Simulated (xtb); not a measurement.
**GeNH4OF (SMILES [NH2][GeH]([OH])[F]) at GFN1-xTB**

Aim: a structure relaxation of GeNH4OF. 

The calculation is run with xtb 6.7.1.

3 further runs of the same task are left out: 3 set aside as unsound or not needed.

### 1 The structure to begin with

The species is GeNH4OF (8 atoms), meant as a singlet with charge 0. SMILES: `[NH2][GeH]([OH])[F]`. Geometry: a GFN2-xTB relaxation, a rough one for these elements and not checked as a minimum. This is one conformer, not always the lowest. The run starts from this shape.

Bond lengths: N1–Ge2 1.784 Å, Ge2–O3 1.718 Å, Ge2–F4 1.775 Å, N1–H5 1.010 Å, N1–H6 1.009 Å, Ge2–H7 1.489 Å, O3–H8 0.956 Å. Angles: N1–Ge2–O3 106.9°, N1–Ge2–F4 112.8°, O3–Ge2–F4 103.9°, N1–Ge2–H7 114.2°, O3–Ge2–H7 115.7°, F4–Ge2–H7 103.0°, Ge2–N1–H5 116.4°, Ge2–N1–H6 118.6°, Ge2–O3–H8 116.6°, H5–N1–H6 109.8°.

### 2 A structure relaxation at GFN1-xTB

Input file xtb.inp:

```
$chrg 0
$spin 0
$end
```

Input file coord:

```
$coord
     -1.094869522086      2.458099051129      0.088212415498  n
      0.817079781766     -0.285291953035     -0.344534867042  ge
      0.495391703571     -2.088959949945      2.335399133858  o
     -0.309707214565     -2.279708904965     -2.794999424628  f
     -2.684790597040      2.230670512031      1.119870598714  h
     -1.455467061187      3.565856505385     -1.420393744314  h
      3.460636554766      0.263730177953     -1.138163147601  h
      0.771726354775     -3.864395438553      2.154590138253  h
$end
```

Launch:

```bash
$ xtb coord --opt vtight --gfn 1 -I xtb.inp --parallel 1 | tee out.txt
```

What it wrote:

```text
* xtb version 6.7.1
[...]
          :  # basis functions                  30          :
[...]
          :  # electrons                        26          :
[...]
          :  Hamiltonian                  GFN1-xTB          :
[...]
          :  net charge                          0          :
          :  unpaired electrons                  0          :
[...]
   *** convergence criteria satisfied after 12 iterations ***
[...]
   *** GEOMETRY OPTIMIZATION CONVERGED AFTER 15 ITERATIONS ***
[...]
   *** convergence criteria satisfied after 3 iterations ***
[...]
         ::                     SUMMARY                     ::
         :::::::::::::::::::::::::::::::::::::::::::::::::::::
         :: total energy             -16.914696749790 Eh    ::
         :: gradient norm              0.000074649400 Eh/a0 ::
         :: HOMO-LUMO gap              6.432608274639 eV    ::
         ::.................................................::
         :: SCC energy               -16.996435169346 Eh    ::
         :: -> electrostatic           0.097410676551 Eh    ::
         :: repulsion energy           0.083596734513 Eh    ::
         :: dispersion energy         -0.001858314957 Eh    ::
         :: halogen bond corr.         0.000000000000 Eh    ::
         :: add. restraining           0.000000000000 Eh    ::
         :: total charge               0.000000000000 e     ::
         :::::::::::::::::::::::::::::::::::::::::::::::::::::
[...]
        13        2.0000           -0.4294113             -11.6849 (HOMO)
        14                         -0.1930173              -5.2523 (LUMO)
[...]
     #   Z sym  total        # sym  WBO       # sym  WBO       # sym  WBO
 ---------------------------------------------------------------------------
     1   7 n    3.151 --     2 ge   1.156     6 h    0.930     5 h    0.917
     2  32 ge   4.236 --     3 o    1.158     1 n    1.156     4 f    0.976
                             7 h    0.877
     3   8 o    2.133 --     2 ge   1.158     8 h    0.854
     4   9 f    1.120 --     2 ge   0.976
     5   1 h    0.957 --     1 n    0.917
     6   1 h    0.959 --     1 n    0.930
     7   1 h    1.006 --     2 ge   0.877
     8   1 h    0.878 --     3 o    0.854
 ---------------------------------------------------------------------------
[...]
          | TOTAL ENERGY              -16.914696749790 Eh   |
          | GRADIENT NORM               0.000074649400 Eh/α |
          | HOMO-LUMO GAP               6.432608274639 eV   |
           -------------------------------------------------
[...]
```

Standard error:

```text
normal termination of xtb
```

It took 0.095 s on 1 thread of INTEL XEON PLATINUM 8581C at 2.10GHz (Emerald Rapids), shared host.

The path in brief:

```tsv
step	energy from the first frame kept (eV)
0	0.0000
1	-0.0242
2	-0.0419
3	-0.0458
4	-0.0473
5	-0.0476
6	-0.0479
7	-0.0481
8	-0.0482
9	-0.0483
10	-0.0484
11	-0.0484
12	-0.0484
13	-0.0484
14	-0.0484
```

After the run. Bond lengths: N1–Ge2 1.814 Å, Ge2–O3 1.754 Å, Ge2–F4 1.757 Å, N1–H5 1.010 Å, N1–H6 1.008 Å, Ge2–H7 1.465 Å, O3–H8 0.957 Å. Angles: N1–Ge2–O3 105.4°, N1–Ge2–F4 110.1°, O3–Ge2–F4 102.3°, N1–Ge2–H7 117.8°, O3–Ge2–H7 114.4°, F4–Ge2–H7 105.7°, Ge2–N1–H5 108.4°, Ge2–N1–H6 113.8°, Ge2–O3–H8 112.9°, H5–N1–H6 108.7°.

### 3 Summary of results

Level: GFN1-xTB.

```
               quantity         value
total energy at the end  -16.91470 Eh
          dipole moment        0.76 D
            HOMO energy     -11.68 eV
            LUMO energy      -5.25 eV
          HOMO–LUMO gap       6.43 eV
      dispersion energy  -4.88 kJ/mol
```

What this shows: At the final geometry: Bond lengths: N1–Ge2 1.814 Å, Ge2–O3 1.754 Å, Ge2–F4 1.757 Å, N1–H5 1.010 Å, N1–H6 1.008 Å, Ge2–H7 1.465 Å, O3–H8 0.957 Å. Angles: N1–Ge2–O3 105.4°, N1–Ge2–F4 110.1°, O3–Ge2–F4 102.3°, N1–Ge2–H7 117.8°, O3–Ge2–H7 114.4°, F4–Ge2–H7 105.7°, Ge2–N1–H5 108.4°, Ge2–N1–H6 113.8°, Ge2–O3–H8 112.9°, H5–N1–H6 108.7°. The optimisation took 15 steps and changed the energy by -0.048 eV.
